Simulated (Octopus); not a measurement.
# GeHSBr (SMILES [SH][Ge][Br]), step by step

We compute a series of 10 runs (PW92 LDA) of BrGeHS. The setting varied is the grid spacing. 

Program for the calculation: Octopus 16.4.

6 further runs of the same task are left out: 1 that didn't finish, 5 set aside as unsound or not needed.

## Step 1: The structure to begin with

GeHSBr has 4 atoms, charge 0, and is taken as a singlet. As SMILES, `[SH][Ge][Br]`. The coordinates come from a PBE0-D4/def2-TZVP relaxation.

Bond lengths: S1–Ge2 2.237 Å, Ge2–Br3 2.358 Å, S1–H4 1.344 Å. Angles: S1–Ge2–Br3 99.8°, Ge2–S1–H4 96.8°.

## Step 2: Energy and forces at PW92 LDA (scalar, in the pseudopotentials, pseudodojo_lda potentials, box margin 5 angstrom, extra states 0, grid spacing 0.221 angstrom, mix field default) (run 1)

geometry.xyz

```xyz
4

S     -0.509275     1.226950    -0.679325
Ge    -0.992275    -0.929250    -0.328425
Br     0.862125    -1.546750     0.990375
H      0.639425     1.249050     0.017375
```

The run is started by

```sh
$ OMP_NUM_THREADS=1 octopus > gs.log
```

What it wrote:

```text
Version                : 16.4
************************** Calculation Mode **************************
Input: [CalculationMode = gs]
Input: [SpinComponents = unpolarized]
******************************* Space ********************************
Octopus will run in 3 dimension(s).
Octopus will treat the system as periodic in 0 dimension(s).
Input: [AllElectronType = no]
Input: [PseudopotentialSet = pseudodojo_lda]
Reading Coordinates from geometry.xyz
****************************** Species *******************************
  Species 'S'
    type             : pseudopotential
    file format      : UPF2
    valence charge   : 6.0
    atomic number    :  16
    form on file     : kleinman-bylander
    lmax             : 2
    llocal           : -1
    projectors per l : 2
    total projectors : 6
    application form : kleinman-bylander
    orbitals         :  4
    bound orbitals   :  4
  Species 'Ge'
    type             : pseudopotential
    file format      : UPF2
    valence charge   : 14.0
    atomic number    :  32
    form on file     : kleinman-bylander
    lmax             : 2
    llocal           : -1
    projectors per l : 2
    total projectors : 6
    application form : kleinman-bylander
    orbitals         :  9
    bound orbitals   :  9
  Species 'Br'
    type             : pseudopotential
    file format      : UPF2
    valence charge   : 7.0
    atomic number    :  35
    form on file     : kleinman-bylander
    lmax             : 2
    llocal           : -1
    projectors per l : 2
    total projectors : 6
    application form : kleinman-bylander
    orbitals         :  4
    bound orbitals   :  4
  Species 'H'
    type             : pseudopotential
    file format      : UPF2
    valence charge   : 1.0
    atomic number    :   1
    form on file     : kleinman-bylander
    lmax             : 1
    llocal           : -1
    projectors per l : 2
    total projectors : 4
    application form : kleinman-bylander
    orbitals         :  1
    bound orbitals   :  1
***************************** Symmetries *****************************
Symmetry elements :
Symmetry group    : C1
Input: [CurvMethod = curv_affine]
Input: [DerivativesStencil = stencil_star]
Input: [SmearingFunction = semiconducting]
Input: [SymmetrizeDensity = no]
******************************* States *******************************
Total electronic charge  =       28.000
Number of states         =       14
States block-size        =        4
************************** Parallelization ***************************
Info: Octopus will run in *serial*
******************************** Grid ********************************
Simulation Box:
  Type = minimum
  Radius  [A] =   5.000
Main mesh:
  Spacing [A] = ( 0.221, 0.221, 0.221)    volume/point [A^3] =      0.01079
  # inner mesh =      84427
  # total mesh =     121164
  Grid Cutoff [eV] =   769.906690    Grid Cutoff [Ry] =    56.587103
Input: [StatesPack = yes]
** Warning:
**   Unknown XC functional for species 'Ge'
Input: [StatesOrthogonalization = cholesky_serial]
Info: the XCFunctional has been selected to match the pseudopotentials
      used in the calculation.
**************************** Theory Level ****************************
Input: [TheoryLevel = kohn_sham]
Exchange-correlation:
  Exchange
    Slater exchange (LDA)
  Correlation
    Perdew & Wang (LDA)
****************************** Hartree *******************************
Input: [DressedOrbitals = no]
The chosen Poisson solver is 'interpolating scaling functions'
Input: [FilterPotentials = filter_TS]
Info: Pseudopotential for S
  Radii for localized parts:
    local part     =  1.2 A
    non-local part =  1.4 A
    orbitals       =  4.6 A
Info: Pseudopotential for Ge
  Radii for localized parts:
    local part     =  1.2 A
    non-local part =  1.5 A
    orbitals       =  5.8 A
Info: Pseudopotential for Br
  Radii for localized parts:
    local part     =  1.3 A
    non-local part =  1.5 A
    orbitals       =  4.4 A
Info: Pseudopotential for H
  Radii for localized parts:
    local part     =  1.0 A
    non-local part =  0.8 A
    orbitals       =  4.6 A
Input: [RelativisticCorrection = non_relativistic]
Input: [DFTULevel = dft_u_none]
Input: [MagneticConstrain = 0]
****************** Approximate memory requirements *******************
Mesh
  global  :       0.9 MiB
  local   :       3.7 MiB
  total   :       4.6 MiB
States
  real    :      12.9 MiB (par_kpoints + par_states + par_domains)
  complex :      25.9 MiB (par_kpoints + par_states + par_domains)
Info: Generating external potential
      done.
Input: [InteractionTiming = timing_exact]
Info: Octopus initialization completed.
Info: Starting calculation mode.
Info: Allocating ground state wave-functions
      Block       1 contains       4 states:       1 -       4
      Block       2 contains       4 states:       5 -       8
      Block       3 contains       4 states:       9 -      12
      Block       4 contains       2 states:      13 -      14
Info: Ground-state allocation done.
Info: Could not find 'restart/gs' directory for restart.
Info: No restart information will be read.
** Warning:
**   Unable to read wavefunctions.
**   Starting from scratch!
**************************** Eigensolver *****************************
Input: [Eigensolver = cg]
Input: [Preconditioner = pre_filter]
Input: [PreconditionerFilterFactor = 0.5000]
Input: [SubspaceDiagonalization = standard]
Input: [MixField = potential] (what to mix during SCF cycles)
Input: [MixingScheme = broyden]
Info: Mixing uses    4 steps and restarts after   20 steps.
Input: [LCAOStart = lcao_states]
Input: [LCAOScaleFactor = 1.000]
Input: [LCAOMaximumOrbitalRadius = 10.58 A]
Info: Double-precision storage for     4 extra orbitals will be allocated.
Info: Unnormalized total charge =     27.998402
Info: Renormalized total charge =     28.000000
Info: Setting up Hamiltonian.
Info: Performing initial LCAO calculation with     18 orbitals.
Info: Getting Hamiltonian matrix elements.
Eigenvalues [eV]
 #st  Spin   Eigenvalue      Occupation
   1   --   -32.765985       2.000000
   2   --   -32.180345       2.000000
   3   --   -31.403188       2.000000
   4   --   -31.349354       2.000000
   5   --   -31.247013       2.000000
   6   --   -21.163788       2.000000
   7   --   -19.876815       2.000000
   8   --   -13.414786       2.000000
   9   --   -11.229425       2.000000
  10   --    -9.337698       2.000000
  11   --    -8.739588       2.000000
  12   --    -8.435698       2.000000
  13   --    -8.138282       2.000000
  14   --    -7.283886       2.000000
Info: Ground-state restart information will be written to 'restart/gs'.
Info: SCF using real wavefunctions.
Info: Starting SCF iteration.
*********************** SCF CYCLE ITER #    1 ************************
 etot  = -3.21213374E+03 abs_ev   =  4.54E+00 rel_ev   =  8.44E-03
 ediff =        1.18E+02 abs_dens =  2.27E+00 rel_dens =  8.11E-02
Converged eigenvectors: 0
#  State  Eigenvalue [eV]  Occupation    Error
      1      -32.924439    2.000000   ( 2.2E-02)
      2      -32.253808    2.000000   ( 1.5E-02)
      3      -31.447682    2.000000   ( 1.3E-02)
      4      -31.393373    2.000000   ( 1.2E-02)
      5      -31.297856    2.000000   ( 1.2E-02)
      6      -21.232871    2.000000   ( 1.8E-02)
      7      -20.192090    2.000000   ( 5.0E-02)
      8      -13.728533    2.000000   ( 3.4E-02)
      9      -11.743542    2.000000   ( 4.8E-02)
     10       -9.554848    2.000000   ( 2.8E-02)
     11       -8.850489    2.000000   ( 2.2E-02)
     12       -8.534897    2.000000   ( 2.0E-02)
     13       -8.224509    2.000000   ( 1.9E-02)
     14       -7.455500    2.000000   ( 4.2E-02)
                                                                     ^
*********************** SCF CYCLE ITER #    2 ************************
 etot  = -3.22418994E+03 abs_ev   =  5.42E+00 rel_ev   =  1.02E-02
 ediff =        4.43E-01 abs_dens =  7.71E-01 rel_dens =  2.75E-02
Converged eigenvectors: 0
#  State  Eigenvalue [eV]  Occupation    Error
      1      -33.324043    2.000000   ( 3.5E-03)
      2      -32.728603    2.000000   ( 2.4E-03)
      3      -31.860337    2.000000   ( 2.8E-03)
      4      -31.844677    2.000000   ( 2.7E-03)
      5      -31.769293    2.000000   ( 3.1E-03)
      6      -20.608705    2.000000   ( 5.8E-03)
      7      -19.249268    2.000000   ( 8.9E-03)
      8      -13.598160    2.000000   ( 1.0E-02)
      9      -11.083732    2.000000   ( 9.5E-03)
     10       -8.991361    2.000000   ( 7.4E-03)
     11       -8.349031    2.000000   ( 7.3E-03)
     12       -8.098767    2.000000   ( 1.2E-02)
     13       -7.482228    2.000000   ( 7.3E-03)
     14       -7.138667    2.000000   ( 1.0E-02)
                                                                     ^
[eigenvalue tables of the cycles between left out]
*********************** SCF CYCLE ITER #    3 ************************
 etot  = -3.20875308E+03 abs_ev   =  9.29E+00 rel_ev   =  1.78E-02
 ediff =        5.67E-01 abs_dens =  2.62E-01 rel_dens =  9.36E-03
*********************** SCF CYCLE ITER #    4 ************************
 etot  = -3.19796900E+03 abs_ev   =  5.46E+00 rel_ev   =  1.06E-02
 ediff =        3.96E-01 abs_dens =  1.12E-01 rel_dens =  3.99E-03
*********************** SCF CYCLE ITER #    5 ************************
 etot  = -3.19199350E+03 abs_ev   =  3.62E+00 rel_ev   =  7.04E-03
 ediff =        2.20E-01 abs_dens =  7.47E-02 rel_dens =  2.67E-03
*********************** SCF CYCLE ITER #    6 ************************
 etot  = -3.19523181E+03 abs_ev   =  1.16E+00 rel_ev   =  2.25E-03
 ediff =        1.19E-01 abs_dens =  5.32E-02 rel_dens =  1.90E-03
*********************** SCF CYCLE ITER #    7 ************************
 etot  = -3.19364695E+03 abs_ev   =  6.00E-01 rel_ev   =  1.17E-03
 ediff =        5.82E-02 abs_dens =  2.91E-02 rel_dens =  1.04E-03
*********************** SCF CYCLE ITER #    8 ************************
 etot  = -3.19374873E+03 abs_ev   =  7.71E-02 rel_ev   =  1.50E-04
 ediff =        3.74E-03 abs_dens =  3.78E-03 rel_dens =  1.35E-04
*********************** SCF CYCLE ITER #    9 ************************
 etot  = -3.19378390E+03 abs_ev   =  2.75E-02 rel_ev   =  5.35E-05
 ediff =        1.29E-03 abs_dens =  1.57E-03 rel_dens =  5.60E-05
*********************** SCF CYCLE ITER #   10 ************************
 etot  = -3.19381770E+03 abs_ev   =  2.33E-02 rel_ev   =  4.53E-05
 ediff =        1.24E-03 abs_dens =  1.15E-03 rel_dens =  4.09E-05
*********************** SCF CYCLE ITER #   11 ************************
 etot  = -3.19379395E+03 abs_ev   =  7.82E-03 rel_ev   =  1.52E-05
 ediff =        8.73E-04 abs_dens =  8.04E-04 rel_dens =  2.87E-05
*********************** SCF CYCLE ITER #   12 ************************
 etot  = -3.19379301E+03 abs_ev   =  1.53E-04 rel_ev   =  2.98E-07
 ediff =        3.48E-05 abs_dens =  1.68E-04 rel_dens =  6.00E-06
*********************** SCF CYCLE ITER #   13 ************************
 etot  = -3.19379973E+03 abs_ev   =  2.56E-03 rel_ev   =  4.98E-06
 ediff =        2.47E-04 abs_dens =  2.48E-04 rel_dens =  8.86E-06
*********************** SCF CYCLE ITER #   14 ************************
 etot  = -3.19379665E+03 abs_ev   =  1.44E-03 rel_ev   =  2.80E-06
 ediff =        1.13E-04 abs_dens =  7.27E-05 rel_dens =  2.60E-06
*********************** SCF CYCLE ITER #   15 ************************
 etot  = -3.19379647E+03 abs_ev   =  1.16E-04 rel_ev   =  2.26E-07
 ediff =        6.77E-06 abs_dens =  2.60E-05 rel_dens =  9.29E-07
Converged eigenvectors: 0
#  State  Eigenvalue [eV]  Occupation    Error
      1      -32.459936    2.000000   ( 3.8E-07)
      2      -31.961101    2.000000   ( 2.2E-07)
      3      -31.112440    2.000000   ( 3.9E-07)
      4      -31.001892    2.000000   ( 4.3E-07)
      5      -30.954709    2.000000   ( 1.8E-06)
      6      -20.074448    2.000000   ( 3.7E-07)
      7      -18.538405    2.000000   ( 1.1E-06)
      8      -13.058482    2.000000   ( 3.0E-07)
      9      -10.477523    2.000000   ( 2.7E-07)
     10       -8.498998    2.000000   ( 4.4E-07)
     11       -7.899482    2.000000   ( 1.2E-06)
     12       -7.605207    2.000000   ( 2.5E-07)
     13       -7.005554    2.000000   ( 3.3E-07)
     14       -6.631989    2.000000   ( 2.2E-06)
                                                                     ^
*********************** SCF CYCLE ITER #   16 ************************
 etot  = -3.19379640E+03 abs_ev   =  5.10E-05 rel_ev   =  9.91E-08
 ediff =        2.54E-06 abs_dens =  1.14E-05 rel_dens =  4.06E-07
Converged eigenvectors: 0
#  State  Eigenvalue [eV]  Occupation    Error
      1      -32.459931    2.000000   ( 2.7E-07)
      2      -31.961101    2.000000   ( 2.0E-07)
      3      -31.112442    2.000000   ( 2.6E-07)
      4      -31.001888    2.000000   ( 3.2E-07)
      5      -30.954703    2.000000   ( 1.6E-06)
      6      -20.074448    2.000000   ( 9.1E-08)
      7      -18.538404    2.000000   ( 9.3E-07)
      8      -13.058479    2.000000   ( 1.7E-07)
      9      -10.477518    2.000000   ( 1.1E-07)
     10       -8.498994    2.000000   ( 1.2E-07)
     11       -7.899482    2.000000   ( 1.8E-07)
     12       -7.605206    2.000000   ( 9.6E-08)
     13       -7.005555    2.000000   ( 1.7E-07)
     14       -6.631987    2.000000   ( 8.7E-07)
                                                                     ^
Info: SCF converged in   16 iterations
** Warning:
**   Some of the states are not fully converged!
Info: Number of matrix-vector products:       2915
Octopus emitted 3 warnings.
```

It took 28 s on 1 thread of Intel Xeon Platinum 8259CL at 2.50GHz (Skylake/Cascade Lake), shared host; peak memory 0.1 GiB.

(Part 1 of 3 ends here.)
